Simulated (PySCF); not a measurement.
# C4H5B: core binding energies at several levels of theory, part 3 of 3

PySCF 2.14.0. Atoms count from 0. The steps go on from the part before.

## (9) Core holes by ΔSCF: SCAN, X2C

The job: settings as JSON, then the geometry in Å.

```
{"job": {"kind": "xps", "basis": "def2-TZVP"}, "charge": 0, "multiplicity": 1}
B     -1.014175     1.225665     0.381661
C     -0.262329    -0.088739     0.032362
C     -0.935787    -1.263668     0.109497
C      1.115727    -0.059276    -0.351566
C      2.284555    -0.001649    -0.673554
H     -2.184704     1.157882     0.677388
H     -0.452136     2.292792     0.367307
H     -1.989303    -1.272599     0.400392
H     -0.462836    -2.226642    -0.110446
H      3.319283     0.050059    -0.957232
```

Method: delta-SCF UKS SCAN, def2-TZVP on the ionised atom, pcseg-1 elsewhere, spin-free X2C.

Standard output:

```text
ground state, core basis on atom 0 (B), 112 functions
  cycle   1  E = -180.05671394  |g| = 3.74e-01
  cycle   2  E = -180.03921027  |g| = 4.29e-01
  cycle   3  E = -180.09010151  |g| = 1.83e-01
  cycle   4  E = -180.10051333  |g| = 2.86e-02
  cycle   5  E = -180.10075375  |g| = 9.47e-03
  cycle   6  E = -180.10077932  |g| = 2.82e-03
  cycle   7  E = -180.10077903  |g| = 3.14e-03
  cycle   8  E = -180.10078325  |g| = 5.10e-04
  cycle   9  E = -180.10078180  |g| = 1.61e-04
  E(ground) = -180.10902959 Eh
hole in B 1s of atom 0
  cycle   1  E = -172.48110615  |g| = 1.13e+00
  cycle   2  E = -170.76625008  |g| = 1.76e+00
  cycle   3  E = -172.59825440  |g| = 6.38e-01
  cycle   4  E = -172.82905101  |g| = 3.34e-01
  cycle   5  E = -172.83044822  |g| = 3.24e-01
  cycle   6  E = -172.89388935  |g| = 6.51e-02
  cycle   7  E = -172.89614226  |g| = 6.00e-02
  cycle   8  E = -172.89843868  |g| = 4.63e-02
  cycle   9  E = -172.90065867  |g| = 1.56e-02
  cycle  10  E = -172.90104321  |g| = 1.17e-02
  cycle  11  E = -172.90114386  |g| = 4.96e-03
  cycle  12  E = -172.90116849  |g| = 2.44e-03
  cycle  13  E = -172.90117686  |g| = 1.01e-03
  cycle  14  E = -172.90117839  |g| = 4.71e-04
  E(ion) = -172.90946937 Eh   <S^2> = 1.3352   hole on atom = 1.000   binding energy = 195.910 eV
ground state, core basis on atom 1 (C), 112 functions
  cycle   1  E = -180.11037931  |g| = 2.06e-02
  cycle   2  E = -180.10986157  |g| = 4.52e-02
  cycle   3  E = -180.11048677  |g| = 6.35e-03
  cycle   4  E = -180.11049340  |g| = 4.94e-03
  cycle   5  E = -180.11049914  |g| = 1.89e-03
  cycle   6  E = -180.11050177  |g| = 2.62e-04
  E(ground) = -180.11834022 Eh
hole in C 1s of atom 1
  cycle   1  E = -168.83901942  |g| = 1.48e+00
  cycle   2  E = -167.86226671  |g| = 1.86e+00
  cycle   3  E = -169.08212769  |g| = 7.77e-01
  cycle   4  E = -169.27705193  |g| = 4.62e-01
  cycle   5  E = -169.38422740  |g| = 1.52e-01
  cycle   6  E = -169.39263850  |g| = 8.86e-02
  cycle   7  E = -169.39780480  |g| = 2.08e-02
  cycle   8  E = -169.39817998  |g| = 7.73e-03
  cycle   9  E = -169.39836793  |g| = 6.00e-03
  cycle  10  E = -169.39852117  |g| = 5.88e-03
  cycle  11  E = -169.39868292  |g| = 5.63e-03
  cycle  12  E = -169.39893209  |g| = 4.88e-03
  cycle  13  E = -169.39895788  |g| = 2.45e-03
  cycle  14  E = -169.39897986  |g| = 3.81e-03
  cycle  15  E = -169.39899660  |g| = 2.37e-03
  cycle  16  E = -169.39900329  |g| = 1.58e-03
  cycle  17  E = -169.39900264  |g| = 1.05e-03
  cycle  18  E = -169.39900606  |g| = 1.70e-04
  E(ion) = -169.40471517 Eh   <S^2> = 0.9018   hole on atom = 1.000   binding energy = 291.533 eV
ground state, core basis on atom 2 (C), 112 functions
  cycle   1  E = -180.10954298  |g| = 2.72e-02
  cycle   2  E = -180.10865390  |g| = 6.16e-02
  cycle   3  E = -180.10973168  |g| = 6.21e-03
  cycle   4  E = -180.10974069  |g| = 3.67e-03
  cycle   5  E = -180.10974309  |g| = 2.21e-03
  cycle   6  E = -180.10974507  |g| = 3.99e-04
  E(ground) = -180.11700008 Eh
hole in C 1s of atom 2
  cycle   1  E = -168.82786074  |g| = 1.47e+00
  cycle   2  E = -167.44126417  |g| = 1.95e+00
  cycle   3  E = -169.03713361  |g| = 7.80e-01
  cycle   4  E = -169.25039384  |g| = 5.02e-01
  cycle   5  E = -169.37170937  |g| = 2.67e-01
  cycle   6  E = -169.40981795  |g| = 4.86e-02
  cycle   7  E = -169.41158879  |g| = 1.20e-02
  cycle   8  E = -169.41179864  |g| = 5.77e-03
  cycle   9  E = -169.41191626  |g| = 4.94e-03
  cycle  10  E = -169.41197888  |g| = 3.45e-03
  cycle  11  E = -169.41203595  |g| = 2.98e-03
  cycle  12  E = -169.41205361  |g| = 1.10e-03
  cycle  13  E = -169.41205604  |g| = 4.68e-04
  E(ion) = -169.41803112 Eh   <S^2> = 0.8553   hole on atom = 1.000   binding energy = 291.134 eV
ground state, core basis on atom 3 (C), 112 functions
  cycle   1  E = -180.11261354  |g| = 2.12e-02
  cycle   2  E = -180.11219169  |g| = 4.37e-02
  cycle   3  E = -180.11272630  |g| = 7.00e-03
  cycle   4  E = -180.11273681  |g| = 3.74e-03
  cycle   5  E = -180.11274037  |g| = 2.16e-03
  cycle   6  E = -180.11274043  |g| = 3.92e-04
  E(ground) = -180.12121811 Eh
hole in C 1s of atom 3
  cycle   1  E = -168.86087480  |g| = 1.47e+00
  cycle   2  E = -167.84298603  |g| = 1.85e+00
  cycle   3  E = -168.98005295  |g| = 9.49e-01
  cycle   4  E = -169.35902314  |g| = 2.89e-01
  cycle   5  E = -169.39595382  |g| = 1.55e-01
  cycle   6  E = -169.41088081  |g| = 5.79e-02
  cycle   7  E = -169.41298507  |g| = 2.09e-02
  cycle   8  E = -169.41348995  |g| = 1.04e-02
  cycle   9  E = -169.41383844  |g| = 7.64e-03
  cycle  10  E = -169.41410483  |g| = 4.93e-03
  cycle  11  E = -169.41420590  |g| = 2.95e-03
  cycle  12  E = -169.41423122  |g| = 1.70e-03
  cycle  13  E = -169.41424668  |g| = 9.19e-04
  cycle  14  E = -169.41425041  |g| = 5.63e-04
  cycle  15  E = -169.41425263  |g| = 2.38e-04
  E(ion) = -169.42057138 Eh   <S^2> = 0.8825   hole on atom = 1.000   binding energy = 291.179 eV
ground state, core basis on atom 4 (C), 112 functions
  cycle   1  E = -180.11193177  |g| = 3.30e-02
  cycle   2  E = -180.11004077  |g| = 9.04e-02
  cycle   3  E = -180.11219931  |g| = 7.35e-03
  cycle   4  E = -180.11221186  |g| = 3.25e-03
  cycle   5  E = -180.11221469  |g| = 1.57e-03
  cycle   6  E = -180.11221554  |g| = 3.88e-04
  E(ground) = -180.12030573 Eh
hole in C 1s of atom 4
  cycle   1  E = -168.86796011  |g| = 1.46e+00
  cycle   2  E = -167.38304880  |g| = 1.96e+00
  cycle   3  E = -169.12266017  |g| = 7.13e-01
  cycle   4  E = -169.36900149  |g| = 3.17e-01
  cycle   5  E = -169.41731712  |g| = 1.58e-01
  cycle   6  E = -169.43135168  |g| = 6.07e-02
  cycle   7  E = -169.43342302  |g| = 2.05e-02
  cycle   8  E = -169.43369608  |g| = 1.55e-02
  cycle   9  E = -169.43390120  |g| = 6.95e-03
  cycle  10  E = -169.43403988  |g| = 5.20e-03
  cycle  11  E = -169.43410237  |g| = 1.98e-03
  cycle  12  E = -169.43410902  |g| = 7.15e-04
  cycle  13  E = -169.43411159  |g| = 3.84e-04
  E(ion) = -169.44056454 Eh   <S^2> = 0.8355   hole on atom = 1.000   binding energy = 290.611 eV
```

Run time: 16 s. Hardware: 1 thread of Intel Xeon 6975P-C, shared host; peak memory 0.48 GiB.

Binding energies by hole, beside the orbital energy of the ground state; the difference holds orbital relaxation and, for a density functional, its self-interaction error:

```tsv
hole	stands for	environment	ΔSCF (eV)	−ε (eV)	⟨S²⟩
B1s on B0	B0	boron bonded to C, 2 H	195.91 (doubtful)	180.4	1.335
C1s on C1	C1	fully substituted alkene carbon	291.53 (doubtful)	274.3	0.902
C1s on C2	C2	terminal =CH2 carbon	291.13 (doubtful)	274.6	0.855
C1s on C3	C3	alkyne carbon	291.18 (doubtful)	273.8	0.883
C1s on C4	C4	terminal alkyne carbon	290.61	273.6	0.836
```

Doubtful: the ion did not converge, its hole moved, or its ⟨S²⟩ is well above 0.75. Rows just under that mark are hardly safer.

## (10) Core holes by ΔSCF: SCAN, non-relativistic

The job, as its differences from that of step 9:

```diff
@@ -1,2 +1,2 @@
-{"job": {"kind": "xps", "basis": "def2-TZVP"}, "charge": 0, "multiplicity": 1}
+{"job": {"kind": "xps", "x2c": false}, "charge": 0, "multiplicity": 1}
 B     -1.014175     1.225665     0.381661
```

Level: delta-SCF UKS SCAN, pcX-2 on the ionised atom, pcseg-1 elsewhere, non-relativistic.

Standard output:

```text
ground state, core basis on atom 0 (B), 126 functions
  cycle   1  E = -179.99249805  |g| = 3.73e-01
  cycle   2  E = -179.97538346  |g| = 4.26e-01
  cycle   3  E = -180.02534271  |g| = 1.83e-01
  cycle   4  E = -180.03577343  |g| = 2.89e-02
  cycle   5  E = -180.03601913  |g| = 9.68e-03
  cycle   6  E = -180.03604641  |g| = 3.88e-03
  cycle   7  E = -180.03604392  |g| = 4.21e-03
  cycle   8  E = -180.03604902  |g| = 3.96e-04
  E(ground) = -180.04458475 Eh
hole in B 1s of atom 0
  cycle   1  E = -172.41818407  |g| = 1.15e+00
  cycle   2  E = -170.59652072  |g| = 1.95e+00
  cycle   3  E = -172.61454174  |g| = 5.65e-01
  cycle   4  E = -172.71006894  |g| = 4.40e-01
  cycle   5  E = -172.82399686  |g| = 2.04e-01
  cycle   6  E = -172.84654461  |g| = 7.00e-02
  cycle   7  E = -172.84825138  |g| = 7.33e-02
  cycle   8  E = -172.85169805  |g| = 3.64e-02
  cycle   9  E = -172.85292219  |g| = 1.86e-02
  cycle  10  E = -172.85317534  |g| = 5.44e-03
  cycle  11  E = -172.85319247  |g| = 5.09e-03
  cycle  12  E = -172.85321163  |g| = 1.81e-03
  cycle  13  E = -172.85321714  |g| = 8.24e-04
  cycle  14  E = -172.85321965  |g| = 4.30e-04
  E(ion) = -172.86106004 Eh   <S^2> = 1.3527   hole on atom = 1.000   binding energy = 195.474 eV
ground state, core basis on atom 1 (C), 126 functions
  cycle   1  E = -180.04627643  |g| = 4.25e-02
  cycle   2  E = -180.04578948  |g| = 4.45e-02
  cycle   3  E = -180.04605541  |g| = 3.26e-02
  cycle   4  E = -180.04637654  |g| = 8.89e-03
  cycle   5  E = -180.04639775  |g| = 2.81e-03
  cycle   6  E = -180.04640077  |g| = 3.24e-04
  E(ground) = -180.05386371 Eh
hole in C 1s of atom 1
  cycle   1  E = -168.77664855  |g| = 1.51e+00
  cycle   2  E = -167.75895909  |g| = 2.00e+00
  cycle   3  E = -169.09458970  |g| = 7.07e-01
  cycle   4  E = -169.21027329  |g| = 4.94e-01
  cycle   5  E = -169.33766992  |g| = 1.55e-01
  cycle   6  E = -169.34640388  |g| = 8.78e-02
  cycle   7  E = -169.35139146  |g| = 2.19e-02
  cycle   8  E = -169.35181087  |g| = 8.50e-03
  cycle   9  E = -169.35198875  |g| = 6.09e-03
  cycle  10  E = -169.35216112  |g| = 5.79e-03
  cycle  11  E = -169.35231289  |g| = 5.60e-03
  cycle  12  E = -169.35253627  |g| = 4.74e-03
  cycle  13  E = -169.35260694  |g| = 2.37e-03
  cycle  14  E = -169.35263267  |g| = 2.26e-03
  cycle  15  E = -169.35262623  |g| = 1.98e-03
  cycle  16  E = -169.35263933  |g| = 5.68e-04
  cycle  17  E = -169.35263933  |g| = 4.42e-04
  E(ion) = -169.35834877 Eh   <S^2> = 0.9067   hole on atom = 1.000   binding energy = 291.040 eV
ground state, core basis on atom 2 (C), 126 functions
  cycle   1  E = -180.04543565  |g| = 4.35e-02
  cycle   2  E = -180.04479043  |g| = 5.33e-02
  cycle   3  E = -180.04535358  |g| = 2.74e-02
  cycle   4  E = -180.04557577  |g| = 6.26e-03
  cycle   5  E = -180.04558712  |g| = 1.98e-03
  cycle   6  E = -180.04558773  |g| = 5.82e-04
  cycle   7  E = -180.04558655  |g| = 9.53e-05
  E(ground) = -180.05244293 Eh
hole in C 1s of atom 2
  cycle   1  E = -168.76555333  |g| = 1.50e+00
  cycle   2  E = -167.32293934  |g| = 2.12e+00
  cycle   3  E = -169.06741571  |g| = 7.00e-01
  cycle   4  E = -169.13476804  |g| = 5.86e-01
  cycle   5  E = -169.34048265  |g| = 2.15e-01
  cycle   6  E = -169.36355791  |g| = 6.57e-02
  cycle   7  E = -169.36645150  |g| = 1.42e-02
  cycle   8  E = -169.36667290  |g| = 7.38e-03
  cycle   9  E = -169.36676731  |g| = 7.00e-03
  cycle  10  E = -169.36685186  |g| = 3.47e-03
  cycle  11  E = -169.36691831  |g| = 2.36e-03
  cycle  12  E = -169.36693281  |g| = 1.05e-03
  cycle  13  E = -169.36693510  |g| = 5.10e-04
  cycle  14  E = -169.36693596  |g| = 2.47e-04
  E(ion) = -169.37286011 Eh   <S^2> = 0.8605   hole on atom = 1.000   binding energy = 290.606 eV
ground state, core basis on atom 3 (C), 126 functions
  cycle   1  E = -180.04916369  |g| = 4.12e-02
  cycle   2  E = -180.04884673  |g| = 3.90e-02
  cycle   3  E = -180.04894891  |g| = 3.39e-02
  cycle   4  E = -180.04924805  |g| = 7.61e-03
  cycle   5  E = -180.04926112  |g| = 2.64e-03
  cycle   6  E = -180.04926449  |g| = 4.35e-04
  E(ground) = -180.05728740 Eh
hole in C 1s of atom 3
  cycle   1  E = -168.79912333  |g| = 1.51e+00
  cycle   2  E = -167.71913573  |g| = 2.03e+00
  cycle   3  E = -169.02504862  |g| = 8.57e-01
  cycle   4  E = -169.28866770  |g| = 3.63e-01
  cycle   5  E = -169.35345664  |g| = 1.47e-01
  cycle   6  E = -169.36629489  |g| = 6.05e-02
  cycle   7  E = -169.36854906  |g| = 2.68e-02
  cycle   8  E = -169.36926647  |g| = 1.16e-02
  cycle   9  E = -169.36965000  |g| = 8.53e-03
  cycle  10  E = -169.36994647  |g| = 5.33e-03
  cycle  11  E = -169.37004182  |g| = 3.20e-03
  cycle  12  E = -169.37007135  |g| = 1.60e-03
  cycle  13  E = -169.37008267  |g| = 9.81e-04
  cycle  14  E = -169.37008774  |g| = 5.34e-04
  cycle  15  E = -169.37008904  |g| = 2.18e-04
  E(ion) = -169.37612431 Eh   <S^2> = 0.8959   hole on atom = 1.000   binding energy = 290.649 eV
ground state, core basis on atom 4 (C), 126 functions
  cycle   1  E = -180.04863789  |g| = 4.68e-02
  cycle   2  E = -180.04725445  |g| = 7.81e-02
  cycle   3  E = -180.04862212  |g| = 2.86e-02
  cycle   4  E = -180.04883406  |g| = 7.49e-03
  cycle   5  E = -180.04885021  |g| = 1.79e-03
  cycle   6  E = -180.04884943  |g| = 5.23e-04
  cycle   7  E = -180.04885065  |g| = 4.66e-05
  E(ground) = -180.05651200 Eh
hole in C 1s of atom 4
  cycle   1  E = -168.80675520  |g| = 1.50e+00
  cycle   2  E = -167.24786264  |g| = 2.15e+00
  cycle   3  E = -169.18270598  |g| = 5.84e-01
  cycle   4  E = -169.30627432  |g| = 3.61e-01
  cycle   5  E = -169.37965434  |g| = 1.30e-01
  cycle   6  E = -169.38736879  |g| = 6.95e-02
  cycle   7  E = -169.39020573  |g| = 2.16e-02
  cycle   8  E = -169.39054016  |g| = 1.36e-02
  cycle   9  E = -169.39070271  |g| = 7.32e-03
  cycle  10  E = -169.39083607  |g| = 5.27e-03
  cycle  11  E = -169.39088144  |g| = 1.72e-03
  cycle  12  E = -169.39088647  |g| = 6.88e-04
  cycle  13  E = -169.39088883  |g| = 3.76e-04
  E(ion) = -169.39713289 Eh   <S^2> = 0.8427   hole on atom = 1.000   binding energy = 290.056 eV
```

Wall time 16 s (1 thread of Intel Xeon 6975P-C, shared host); peak memory 0.48 GiB.

The holes in one table. −ε is the ground-state orbital energy:

```tsv
hole	stands for	environment	ΔSCF (eV)	−ε (eV)	⟨S²⟩
B1s on B0	B0	boron bonded to C, 2 H	195.47 (doubtful)	180.4	1.353
C1s on C1	C1	fully substituted alkene carbon	291.04 (doubtful)	274.3	0.907
C1s on C2	C2	terminal =CH2 carbon	290.61 (doubtful)	274.6	0.860
C1s on C3	C3	alkyne carbon	290.65 (doubtful)	273.8	0.896
C1s on C4	C4	terminal alkyne carbon	290.06	273.6	0.843
```

Doubtful: the ion did not converge, its hole moved, or its ⟨S²⟩ is well above 0.75. Rows just under that mark are hardly safer.

## (11) What came out

This closing draws on all 3 parts.

```
                                                                      quantity                                          value
                                          rotational constants (main isotopes)                          10.23, 3.98, 2.86 GHz
                  C1s binding energies, SCAN/pcX-2 (standing for 1 of 4 atoms)                                   C4 290.16 eV
                                             C1s binding energies, B3LYP/pcX-2  C1 291.20, C3 290.94, C2 290.87, C4 290.35 eV
                                              C1s binding energies, PBE0/pcX-2  C1 290.71, C3 290.41, C2 290.34, C4 289.79 eV
                                               C1s binding energies, PBE/pcX-2  C1 290.35, C3 290.00, C2 289.93, C4 289.42 eV
                  C1s binding energies, SCAN/pcX-1 (standing for 1 of 4 atoms)                                   C4 290.23 eV
              C1s binding energies, SCAN/def2-TZVP (standing for 1 of 4 atoms)                                   C4 290.61 eV
C1s binding energies, SCAN/pcX-2, non-relativistic (standing for 1 of 4 atoms)                                   C4 290.06 eV
```

In words: Single values in the summary come from the first sound run of each kind (SCAN/pcX-2), which need not be the best level. The start of the PBE0/def2-SVP relaxation was shaken at random by about 0.01 Å, so part of the energy gained, and of the first lengths quoted, undoes that. Over 4 steps the energy fell by 0.253 eV; of the close pairs, C2–H7 changed most, 1.043 to 1.093 Å. No frequency check was run at this level, so the end point may be a saddle. At B3LYP/pcX-2: C1 (fully substituted alkene carbon) binds its C1s electron 0.85 eV more tightly than C4 (terminal alkyne carbon). At PBE0/pcX-2: The C1s levels kept as sound span 0.92 eV, from C4 (terminal alkyne carbon) up to C1 (fully substituted alkene carbon). At PBE/pcX-2: C1 (fully substituted alkene carbon) binds its C1s electron 0.94 eV more tightly than C4 (terminal alkyne carbon).
